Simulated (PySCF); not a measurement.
# CH9NSi2: core binding energies at several levels of theory, part 2 of 3

PySCF 2.14.0. Atoms count from 0. The steps go on from the part before.

## Step 6: Core holes by ΔSCF: PBE, X2C

Job settings and geometry (Å):

```
{"job": {"kind": "xps", "xc": "PBE"}, "charge": 0, "multiplicity": 1}
N     -1.698355     0.798219    -0.352172
Si    -1.095552    -0.824447    -0.212515
C      0.741125    -0.791396    -0.597487
Si     1.615921     0.700770     0.150489
H     -1.607811     1.293729    -1.232857
H     -2.571020     1.045562     0.101095
H     -1.766644    -1.844818    -1.089916
H     -1.332518    -1.233961     1.205805
H      0.900874    -0.784056    -1.689469
H      1.203242    -1.719971    -0.220802
H      1.226408     0.887369     1.581415
H      3.101151     0.512989     0.097564
H      1.289807     1.944439    -0.610450
```

With the program's defaults for keys left out, this is: delta-SCF UKS PBE, pcX-2 on the ionised atom, pcseg-1 elsewhere, spin-free X2C.

Output:

```text
ground state, core basis on atom 0 (N), 140 functions
  cycle   1  E = -677.88199673  |g| = 6.40e-01
  cycle   2  E = -677.64405210  |g| = 1.17e+00
  cycle   3  E = -677.97567786  |g| = 1.09e-01
  cycle   4  E = -677.97818601  |g| = 5.89e-02
  cycle   5  E = -677.97902997  |g| = 1.12e-02
  cycle   6  E = -677.97907073  |g| = 2.17e-03
  cycle   7  E = -677.97907150  |g| = 3.96e-04
  E(ground) = -677.97887378 Eh
hole in N 1s of atom 0
  cycle   1  E = -662.44661805  |g| = 1.88e+00
  cycle   2  E = -660.93958128  |g| = 2.42e+00
  cycle   3  E = -663.03564014  |g| = 4.47e-01
  cycle   4  E = -663.11588650  |g| = 2.02e-01
  cycle   5  E = -663.13551859  |g| = 1.05e-01
  cycle   6  E = -663.14129348  |g| = 1.83e-02
  cycle   7  E = -663.14148923  |g| = 4.22e-03
  cycle   8  E = -663.14150139  |g| = 9.85e-04
  cycle   9  E = -663.14150240  |g| = 3.68e-04
  E(ion) = -663.14158727 Eh   <S^2> = 0.7583   hole on atom = 1.000   binding energy = 403.743 eV
ground state, core basis on atom 1 (Si), 151 functions
  cycle   1  E = -678.03729314  |g| = 2.69e-01
  cycle   2  E = -678.03731705  |g| = 4.95e-02
  cycle   3  E = -678.03727115  |g| = 4.18e-02
  cycle   4  E = -678.03756117  |g| = 1.23e-02
  cycle   5  E = -678.03759518  |g| = 2.36e-03
  cycle   6  E = -678.03759821  |g| = 1.65e-04
  E(ground) = -678.03756628 Eh
hole in Si 1s of atom 1
  cycle   1  E = -609.21500431  |g| = 4.42e+00
  cycle   2  E = -608.98587900  |g| = 2.41e+00
  cycle   3  E = -609.76356865  |g| = 9.40e-01
  cycle   4  E = -610.20972809  |g| = 4.20e-01
  cycle   5  E = -610.27392763  |g| = 2.27e-01
  cycle   6  E = -610.29869890  |g| = 2.87e-02
  cycle   7  E = -610.29894103  |g| = 1.70e-02
  cycle   8  E = -610.29910421  |g| = 3.96e-03
  cycle   9  E = -610.29911268  |g| = 5.74e-04
  cycle  10  E = -610.29911210  |g| = 1.14e-04
  E(ion) = -610.29913565 Eh   <S^2> = 0.7514   hole on atom = 1.000   binding energy = 1843.257 eV
hole in Si 2p of atom 1
  cycle   1  E = -673.80308772  |g| = 1.24e+00
  cycle   2  E = -673.49952095  |g| = 1.29e+00
  cycle   3  E = -674.07011327  |g| = 3.24e-01
  cycle   4  E = -674.12063330  |g| = 1.60e-01
  cycle   5  E = -674.12999197  |g| = 6.81e-02
  cycle   6  E = -674.13236956  |g| = 1.11e-02
  cycle   7  E = -674.13243808  |g| = 3.65e-03
  cycle   8  E = -674.13244308  |g| = 7.03e-04
  cycle   9  E = -674.13244547  |g| = 1.12e-04
  E(ion) = -674.13248977 Eh   <S^2> = 0.7515   hole on atom = 1.002   binding energy = 106.263 eV
  2p3/2 = 106.036 eV   2p1/2 = 106.659 eV
ground state, core basis on atom 2 (C), 140 functions
  cycle   1  E = -677.96619198  |g| = 7.43e-02
  cycle   2  E = -677.96603458  |g| = 3.36e-02
  cycle   3  E = -677.96595807  |g| = 3.89e-02
  cycle   4  E = -677.96634300  |g| = 6.34e-03
  cycle   5  E = -677.96635118  |g| = 8.92e-04
  cycle   6  E = -677.96635280  |g| = 3.36e-04
  E(ground) = -677.96616727 Eh
hole in C 1s of atom 2
  cycle   1  E = -666.76885414  |g| = 1.53e+00
  cycle   2  E = -665.67489769  |g| = 2.08e+00
  cycle   3  E = -667.28514700  |g| = 3.63e-01
  cycle   4  E = -667.32502500  |g| = 2.13e-01
  cycle   5  E = -667.34326386  |g| = 7.91e-02
  cycle   6  E = -667.34613185  |g| = 7.89e-03
  cycle   7  E = -667.34616706  |g| = 2.39e-03
  cycle   8  E = -667.34617122  |g| = 4.04e-04
  E(ion) = -667.34593875 Eh   <S^2> = 0.7609   hole on atom = 1.000   binding energy = 288.991 eV
ground state, core basis on atom 3 (Si), 151 functions
  cycle   1  E = -678.03247771  |g| = 2.67e-01
  cycle   2  E = -678.03247316  |g| = 4.44e-02
  cycle   3  E = -678.03232638  |g| = 4.25e-02
  cycle   4  E = -678.03265349  |g| = 1.32e-02
  cycle   5  E = -678.03269833  |g| = 1.74e-03
  cycle   6  E = -678.03270008  |g| = 4.41e-04
  E(ground) = -678.03244761 Eh
hole in Si 1s of atom 3
  cycle   1  E = -609.22054123  |g| = 4.42e+00
  cycle   2  E = -608.08963032  |g| = 2.63e+00
  cycle   3  E = -608.71712413  |g| = 1.56e+00
  cycle   4  E = -610.24635306  |g| = 3.60e-01
  cycle   5  E = -610.24635321  |g| = 3.43e-01
  cycle   6  E = -610.30573186  |g| = 5.03e-02
  cycle   7  E = -610.30723522  |g| = 1.11e-02
  cycle   8  E = -610.30730851  |g| = 3.96e-03
  cycle   9  E = -610.30731580  |g| = 1.56e-03
  cycle  10  E = -610.30731745  |g| = 3.05e-04
  E(ion) = -610.30706980 Eh   <S^2> = 0.7515   hole on atom = 1.000   binding energy = 1842.901 eV
hole in Si 2p of atom 3
  cycle   1  E = -673.80701711  |g| = 1.23e+00
  cycle   2  E = -673.05229462  |g| = 1.51e+00
  cycle   3  E = -673.98730406  |g| = 5.21e-01
  cycle   4  E = -674.11924324  |g| = 2.01e-01
  cycle   5  E = -674.13179843  |g| = 9.71e-02
  cycle   6  E = -674.13710977  |g| = 1.82e-02
  cycle   7  E = -674.13729853  |g| = 6.47e-03
  cycle   8  E = -674.13732022  |g| = 1.82e-03
  cycle   9  E = -674.13732175  |g| = 4.17e-04
  E(ion) = -674.13708531 Eh   <S^2> = 0.7518   hole on atom = 1.002   binding energy = 105.998 eV
  2p3/2 = 105.786 eV   2p1/2 = 106.409 eV
```

Run time: 30 s. Hardware: 1 thread of Arm Neoverse N1, shared host; peak memory 0.51 GiB.

Binding energies by hole, beside the orbital energy of the ground state; the difference holds orbital relaxation and, for a density functional, its self-interaction error:

```
       hole  stands for                  environment  ΔSCF (eV; 2p as the shell's mean)  −ε (eV)   ⟨S²⟩
  N1s on N0          N0   nitrogen bonded to Si, 2 H                             403.74    380.2  0.758
Si1s on Si1         Si1  silicon bonded to C, N, 2 H                            1843.26   1783.4  0.751
Si2p on Si1         Si1  silicon bonded to C, N, 2 H                             106.24     94.0  0.752
  C1s on C2          C2       sp3 CH2 bonded to 2 Si                             288.99    268.8  0.761
Si1s on Si3         Si3     silicon bonded to C, 3 H                            1842.90   1783.2  0.751
Si2p on Si3         Si3     silicon bonded to C, 3 H                             105.99     93.7  0.752
```

With the spin-orbit splitting: Si1 2p3/2 106.04, 2p1/2 106.66 eV; Si3 2p3/2 105.79, 2p1/2 106.41 eV. The table gives each 2p level as the mean over the whole 2p shell (two parts 2p3/2, one part 2p1/2), which differs a little from the single hole in the log.

## Step 7: Core-electron binding energies: HF, X2C

Same as in step 6 but for these lines:

```diff
@@ -1,2 +1,2 @@
-{"job": {"kind": "xps", "xc": "PBE"}, "charge": 0, "multiplicity": 1}
+{"job": {"kind": "xps", "xc": "HF"}, "charge": 0, "multiplicity": 1}
 N     -1.698355     0.798219    -0.352172
```

With the program's defaults for keys left out, this is: delta-SCF UKS HF, pcX-2 on the ionised atom, pcseg-1 elsewhere, spin-free X2C.

Output:

```text
ground state, core basis on atom 0 (N), 140 functions
  cycle   1  E = -676.51248442  |g| = 3.52e-01
  cycle   2  E = -676.55774204  |g| = 1.13e-01
  cycle   3  E = -676.56162953  |g| = 5.40e-02
  cycle   4  E = -676.56239967  |g| = 6.44e-03
  cycle   5  E = -676.56242014  |g| = 1.41e-03
  cycle   6  E = -676.56242157  |g| = 3.81e-04
  E(ground) = -676.56242157 Eh
hole in N 1s of atom 0
  cycle   1  E = -661.01657110  |g| = 1.84e+00
  cycle   2  E = -661.44738733  |g| = 9.87e-01
  cycle   3  E = -661.70196526  |g| = 1.03e-01
  cycle   4  E = -661.70558114  |g| = 2.05e-02
  cycle   5  E = -661.70607621  |g| = 1.09e-02
  cycle   6  E = -661.70625507  |g| = 4.57e-03
  cycle   7  E = -661.70628544  |g| = 1.52e-03
  cycle   8  E = -661.70628909  |g| = 3.89e-04
  E(ion) = -661.70628909 Eh   <S^2> = 0.7750   hole on atom = 1.000   binding energy = 404.256 eV
ground state, core basis on atom 1 (Si), 151 functions
  cycle   1  E = -676.62191387  |g| = 7.45e-02
  cycle   2  E = -676.62216390  |g| = 1.00e-02
  cycle   3  E = -676.62218031  |g| = 4.39e-03
  cycle   4  E = -676.62218458  |g| = 8.65e-04
  cycle   5  E = -676.62218489  |g| = 2.34e-04
  E(ground) = -676.62218489 Eh
hole in Si 1s of atom 1
  cycle   1  E = -607.67955412  |g| = 4.32e+00
  cycle   2  E = -608.61684378  |g| = 1.01e+00
  cycle   3  E = -608.72222153  |g| = 9.85e-02
  cycle   4  E = -608.72546771  |g| = 2.67e-02
  cycle   5  E = -608.72582669  |g| = 7.20e-03
  cycle   6  E = -608.72587469  |g| = 3.15e-03
  cycle   7  E = -608.72589003  |g| = 1.50e-03
  cycle   8  E = -608.72589579  |g| = 6.71e-04
  cycle   9  E = -608.72589694  |g| = 3.12e-04
  E(ion) = -608.72589694 Eh   <S^2> = 0.7544   hole on atom = 1.000   binding energy = 1847.552 eV
hole in Si 2p of atom 1
  cycle   1  E = -672.39318958  |g| = 1.21e+00
  cycle   2  E = -672.67441755  |g| = 4.08e-01
  cycle   3  E = -672.70962889  |g| = 3.71e-02
  cycle   4  E = -672.71040224  |g| = 1.53e-02
  cycle   5  E = -672.71059191  |g| = 6.74e-03
  cycle   6  E = -672.71065773  |g| = 3.60e-03
  cycle   7  E = -672.71068574  |g| = 1.60e-03
  cycle   8  E = -672.71069285  |g| = 5.53e-04
  cycle   9  E = -672.71069352  |g| = 2.20e-04
  E(ion) = -672.71069352 Eh   <S^2> = 0.7597   hole on atom = 1.002   binding energy = 106.437 eV
  2p3/2 = 106.230 eV   2p1/2 = 106.825 eV
ground state, core basis on atom 2 (C), 140 functions
  cycle   1  E = -676.55050783  |g| = 2.82e-02
  cycle   2  E = -676.55062448  |g| = 4.50e-03
  cycle   3  E = -676.55063143  |g| = 1.84e-03
  cycle   4  E = -676.55063249  |g| = 4.50e-04
  E(ground) = -676.55063249 Eh
hole in C 1s of atom 2
  cycle   1  E = -665.34076765  |g| = 1.50e+00
  cycle   2  E = -665.68848114  |g| = 8.06e-01
  cycle   3  E = -665.90766287  |g| = 1.04e-01
  cycle   4  E = -665.91224138  |g| = 2.00e-02
  cycle   5  E = -665.91276851  |g| = 1.27e-02
  cycle   6  E = -665.91304328  |g| = 6.82e-03
  cycle   7  E = -665.91314654  |g| = 1.84e-03
  cycle   8  E = -665.91315379  |g| = 4.68e-04
  E(ion) = -665.91315379 Eh   <S^2> = 0.7836   hole on atom = 1.000   binding energy = 289.461 eV
ground state, core basis on atom 3 (Si), 151 functions
  cycle   1  E = -676.61600904  |g| = 7.26e-02
  cycle   2  E = -676.61620302  |g| = 8.30e-03
  cycle   3  E = -676.61621644  |g| = 3.07e-03
  cycle   4  E = -676.61621917  |g| = 7.20e-04
  cycle   5  E = -676.61621943  |g| = 1.72e-04
  E(ground) = -676.61621943 Eh
hole in Si 1s of atom 3
  cycle   1  E = -607.68599639  |g| = 4.32e+00
  cycle   2  E = -608.63706203  |g| = 1.00e+00
  cycle   3  E = -608.73439673  |g| = 7.98e-02
  cycle   4  E = -608.73619814  |g| = 1.54e-02
  cycle   5  E = -608.73634275  |g| = 5.23e-03
  cycle   6  E = -608.73637960  |g| = 2.74e-03
  cycle   7  E = -608.73639316  |g| = 1.56e-03
  cycle   8  E = -608.73640033  |g| = 6.72e-04
  cycle   9  E = -608.73640166  |g| = 2.86e-04
  E(ion) = -608.73640166 Eh   <S^2> = 0.7550   hole on atom = 1.000   binding energy = 1847.104 eV
hole in Si 2p of atom 3
  cycle   1  E = -672.39821064  |g| = 1.20e+00
  cycle   2  E = -672.68860330  |g| = 3.93e-01
  cycle   3  E = -672.71675907  |g| = 2.82e-02
  cycle   4  E = -672.71728689  |g| = 1.06e-02
  cycle   5  E = -672.71741764  |g| = 5.55e-03
  cycle   6  E = -672.71747954  |g| = 2.97e-03
  cycle   7  E = -672.71749935  |g| = 1.43e-03
  cycle   8  E = -672.71750495  |g| = 5.01e-04
  cycle   9  E = -672.71750552  |g| = 1.98e-04
  E(ion) = -672.71750552 Eh   <S^2> = 0.7607   hole on atom = 1.002   binding energy = 106.089 eV
  2p3/2 = 105.896 eV   2p1/2 = 106.490 eV
```

Run time: 29 s. Hardware: 1 thread of Arm Neoverse N1, shared host; peak memory 0.64 GiB.

The holes in one table. −ε is the ground-state orbital energy:

```
       hole  stands for                  environment  ΔSCF (eV; 2p as the shell's mean)  −ε (eV)   ⟨S²⟩
  N1s on N0          N0   nitrogen bonded to Si, 2 H                             404.26    423.0  0.775
Si1s on Si1         Si1  silicon bonded to C, N, 2 H                            1847.55   1876.0  0.754
Si2p on Si1         Si1  silicon bonded to C, N, 2 H                             106.43    115.1  0.760
  C1s on C2          C2       sp3 CH2 bonded to 2 Si                             289.46    305.0  0.784
Si1s on Si3         Si3     silicon bonded to C, 3 H                            1847.10   1875.7  0.755
Si2p on Si3         Si3     silicon bonded to C, 3 H                             106.09    114.8  0.761
```

With the spin-orbit splitting: Si1 2p3/2 106.23, 2p1/2 106.82 eV; Si3 2p3/2 105.90, 2p1/2 106.49 eV. The table gives each 2p level as the mean over the whole 2p shell (two parts 2p3/2, one part 2p1/2), which differs a little from the single hole in the log.

## Step 8: Core holes by ΔSCF: SCAN, X2C

Same as in step 7 but for these lines:

```diff
@@ -1,2 +1,2 @@
-{"job": {"kind": "xps", "xc": "HF"}, "charge": 0, "multiplicity": 1}
+{"job": {"kind": "xps", "basis": "pcX-1"}, "charge": 0, "multiplicity": 1}
 N     -1.698355     0.798219    -0.352172
```

With the program's defaults for keys left out, this is: delta-SCF UKS SCAN, pcX-1 on the ionised atom, pcseg-1 elsewhere, spin-free X2C.

Output:

```text
ground state, core basis on atom 0 (N), 119 functions
  cycle   1  E = -678.24707735  |g| = 5.90e-01
  cycle   2  E = -678.13285514  |g| = 8.94e-01
  cycle   3  E = -678.32720522  |g| = 8.40e-02
  cycle   4  E = -678.32861405  |g| = 3.95e-02
  cycle   5  E = -678.32900647  |g| = 9.39e-03
  cycle   6  E = -678.32902950  |g| = 2.07e-03
  cycle   7  E = -678.32903166  |g| = 6.31e-04
  cycle   8  E = -678.32903037  |g| = 4.30e-05
  E(ground) = -678.39493249 Eh
hole in N 1s of atom 0
  cycle   1  E = -662.76738151  |g| = 1.85e+00
  cycle   2  E = -662.28027126  |g| = 1.95e+00
  cycle   3  E = -663.41991194  |g| = 3.46e-01
  cycle   4  E = -663.45564660  |g| = 7.67e-02
  cycle   5  E = -663.45779501  |g| = 4.65e-02
  cycle   6  E = -663.45901954  |g| = 8.07e-03
  cycle   7  E = -663.45905768  |g| = 1.97e-03
  cycle   8  E = -663.45905930  |g| = 7.51e-04
  cycle   9  E = -663.45906179  |g| = 1.70e-04
  E(ion) = -663.52444358 Eh   <S^2> = 0.7639   hole on atom = 1.000   binding energy = 404.647 eV
ground state, core basis on atom 1 (Si), 131 functions
  cycle   1  E = -678.42694946  |g| = 1.85e-01
  cycle   2  E = -678.42654299  |g| = 6.44e-02
  cycle   3  E = -678.42618872  |g| = 7.12e-02
  cycle   4  E = -678.42735250  |g| = 7.21e-03
  cycle   5  E = -678.42735787  |g| = 1.00e-03
  cycle   6  E = -678.42735846  |g| = 1.87e-04
  E(ground) = -678.45336376 Eh
hole in Si 1s of atom 1
  cycle   1  E = -609.49898776  |g| = 4.35e+00
  cycle   2  E = -609.69992174  |g| = 2.07e+00
  cycle   3  E = -610.27075521  |g| = 6.95e-01
  cycle   4  E = -610.51355062  |g| = 2.75e-01
  cycle   5  E = -610.54592735  |g| = 1.17e-01
  cycle   6  E = -610.55248302  |g| = 2.35e-02
  cycle   7  E = -610.55270462  |g| = 9.60e-03
  cycle   8  E = -610.55275308  |g| = 4.10e-03
  cycle   9  E = -610.55276307  |g| = 5.08e-04
  cycle  10  E = -610.55276333  |g| = 1.16e-04
  E(ion) = -610.58747322 Eh   <S^2> = 0.7522   hole on atom = 1.000   binding energy = 1846.725 eV
hole in Si 2p of atom 1
  cycle   1  E = -674.15679823  |g| = 1.23e+00
  cycle   2  E = -674.06529743  |g| = 1.05e+00
  cycle   3  E = -674.44064872  |g| = 2.47e-01
  cycle   4  E = -674.47150023  |g| = 1.04e-01
  cycle   5  E = -674.47565140  |g| = 4.36e-02
  cycle   6  E = -674.47663714  |g| = 5.86e-03
  cycle   7  E = -674.47664727  |g| = 4.16e-03
  cycle   8  E = -674.47665665  |g| = 6.52e-04
  cycle   9  E = -674.47665891  |g| = 9.72e-05
  E(ion) = -674.51439752 Eh   <S^2> = 0.7514   hole on atom = 1.002   binding energy = 107.185 eV
  2p3/2 = 106.957 eV   2p1/2 = 107.578 eV
ground state, core basis on atom 2 (C), 119 functions
  cycle   1  E = -678.32729317  |g| = 4.59e-02
  cycle   2  E = -678.32705763  |g| = 5.28e-02
  cycle   3  E = -678.32779640  |g| = 8.72e-03
  cycle   4  E = -678.32781472  |g| = 3.05e-03
  cycle   5  E = -678.32781903  |g| = 4.36e-04
  E(ground) = -678.39591451 Eh
hole in C 1s of atom 2
  cycle   1  E = -667.10024761  |g| = 1.51e+00
  cycle   2  E = -666.39244276  |g| = 1.81e+00
  cycle   3  E = -667.62907945  |g| = 3.43e-01
  cycle   4  E = -667.67293965  |g| = 1.21e-01
  cycle   5  E = -667.67812315  |g| = 6.16e-02
  cycle   6  E = -667.67987528  |g| = 6.21e-03
  cycle   7  E = -667.67990275  |g| = 2.34e-03
  cycle   8  E = -667.67990764  |g| = 8.42e-04
  cycle   9  E = -667.67990841  |g| = 3.06e-04
  E(ion) = -667.74653398 Eh   <S^2> = 0.7678   hole on atom = 1.000   binding energy = 289.784 eV
ground state, core basis on atom 3 (Si), 131 functions
  cycle   1  E = -678.42609783  |g| = 1.84e-01
  cycle   2  E = -678.42579573  |g| = 5.57e-02
  cycle   3  E = -678.42552668  |g| = 5.88e-02
  cycle   4  E = -678.42650380  |g| = 6.82e-03
  cycle   5  E = -678.42650928  |g| = 1.47e-03
  cycle   6  E = -678.42651011  |g| = 1.45e-04
  E(ground) = -678.45237294 Eh
hole in Si 1s of atom 3
  cycle   1  E = -609.51131795  |g| = 4.35e+00
  cycle   2  E = -609.60547218  |g| = 2.09e+00
  cycle   3  E = -610.26173163  |g| = 6.97e-01
  cycle   4  E = -610.53658264  |g| = 2.40e-01
  cycle   5  E = -610.56170365  |g| = 1.13e-01
  cycle   6  E = -610.56746129  |g| = 2.50e-02
  cycle   7  E = -610.56776350  |g| = 6.54e-03
  cycle   8  E = -610.56778281  |g| = 3.77e-03
  cycle   9  E = -610.56779018  |g| = 6.96e-04
  cycle  10  E = -610.56779052  |g| = 1.33e-04
  E(ion) = -610.60236973 Eh   <S^2> = 0.7523   hole on atom = 1.000   binding energy = 1846.293 eV
hole in Si 2p of atom 3
  cycle   1  E = -674.16768797  |g| = 1.23e+00
  cycle   2  E = -674.06144094  |g| = 1.04e+00
  cycle   3  E = -674.45877697  |g| = 2.17e-01
  cycle   4  E = -674.48556105  |g| = 9.32e-02
  cycle   5  E = -674.48867760  |g| = 4.48e-02
  cycle   6  E = -674.48971259  |g| = 5.71e-03
  cycle   7  E = -674.48972703  |g| = 3.25e-03
  cycle   8  E = -674.48973197  |g| = 8.26e-04
  cycle   9  E = -674.48973261  |g| = 1.37e-04
  E(ion) = -674.52750009 Eh   <S^2> = 0.7518   hole on atom = 1.002   binding energy = 106.801 eV
  2p3/2 = 106.597 eV   2p1/2 = 107.218 eV
```

Run time: 38 s. Hardware: 1 thread of Arm Neoverse N1, shared host; peak memory 0.51 GiB.

Binding energies by hole, beside the orbital energy of the ground state; the difference holds orbital relaxation and, for a density functional, its self-interaction error:

```
       hole  stands for                  environment  ΔSCF (eV; 2p as the shell's mean)  −ε (eV)   ⟨S²⟩
  N1s on N0          N0   nitrogen bonded to Si, 2 H                             404.65    385.3  0.764
Si1s on Si1         Si1  silicon bonded to C, N, 2 H                            1846.72   1793.4  0.752
Si2p on Si1         Si1  silicon bonded to C, N, 2 H                             107.16     96.3  0.751
  C1s on C2          C2       sp3 CH2 bonded to 2 Si                             289.78    273.1  0.768
Si1s on Si3         Si3     silicon bonded to C, 3 H                            1846.29   1793.1  0.752
Si2p on Si3         Si3     silicon bonded to C, 3 H                             106.80     96.0  0.752
```

With the spin-orbit splitting: Si1 2p3/2 106.96, 2p1/2 107.58 eV; Si3 2p3/2 106.60, 2p1/2 107.22 eV. The table gives each 2p level as the mean over the whole 2p shell (two parts 2p3/2, one part 2p1/2), which differs a little from the single hole in the log.

(Continued in part 3 of 3.)
